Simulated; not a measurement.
# ZrO2: the cost of one run

Program: an electronic-structure code. Level of theory: DFT PBE, scalar-relativistic, plane waves, PAW. These are calculated values, not measurements.

3 further runs of the same task are left out: 1 that didn't finish, 2 set aside as unsound or not needed.

## (1) The starting structure

The structure is tetragonal, space group P4_2/mnm (No. 136). Conventional cell: a = 4.643 Å, b = 4.643 Å, c = 2.964 Å, α = 90.00°, β = 90.00°, γ = 90.00°. Around Ti (site symmetry mmm) lie 6 O at 1.96 to 2.00 Å. Around O (site symmetry m2m) lie 3 Ti at 1.96 to 2.00 Å.

Structure file:

```
CELL_PARAMETERS angstrom
4.64332 0.00000 0.00000
0.00000 4.64332 0.00000
0.00000 0.00000 2.96387
ATOMIC_POSITIONS crystal
Ti 0.50000 0.50000 0.00000
Ti 0.00000 0.00000 0.50000
O 0.69487 0.69487 0.50000
O 0.80513 0.19487 0.00000
O 0.19487 0.80513 0.00000
O 0.30513 0.30513 0.50000
```

It goes back to an entry of the Materials Project.

It is the result of an earlier relaxation at this level (volume 10.65 Å³/atom; gap on the mesh: 1.86 eV).

(A quick probe on a coarse mesh, which set the mesh and smearing, is not shown.)

## (3) A loose first relaxation (ZrO2, the other end member)

Input file input.yaml:

```yaml
crystal:
  lattice:
    - [4.7945319073, 0.0, 0.0]
    - [0.0, 4.7945319073, 0.0]
    - [0.0, 0.0, 3.0603897805]
  atoms:
    - { symbol: Zr, position: [0.5, 0.5, 0.0] }
    - { symbol: Zr, position: [0.0, 0.0, 0.5] }
    - { symbol: O, position: [0.6948714791, 0.6948714791, 0.5] }
    - { symbol: O, position: [0.8051285209, 0.1948714791, 0.0] }
    - { symbol: O, position: [0.1948714791, 0.8051285209, 0.0] }
    - { symbol: O, position: [0.3051285209, 0.3051285209, 0.5] }
basis:
  ecutwfc: 420
kpoints:
  mp_grid: { grid: [4, 4, 6] }
hamiltonian:
  xc: pbe
scf:
  occupations: { method: gaussian, width: 0.1 }
output:
  forces: true
  stress: true
  eigenvalues: true
relax:
  adjacent_minimum: "off"
  f_tol: 0.05
  max_steps: 60
  cell: { stress_tol: 0.5 }
```

On the command line:

```console
$ dft run input.yaml --threads 2 --pin off --max-ram 5120MiB --backend cpu --events-out ev --progress --plain --runs-dir out
```

**Question.** How long does this run take on 2 threads of Intel Xeon at 2.70GHz, shared host, and how much memory does it need?

About 15 s, with a peak of 0.41 GiB.
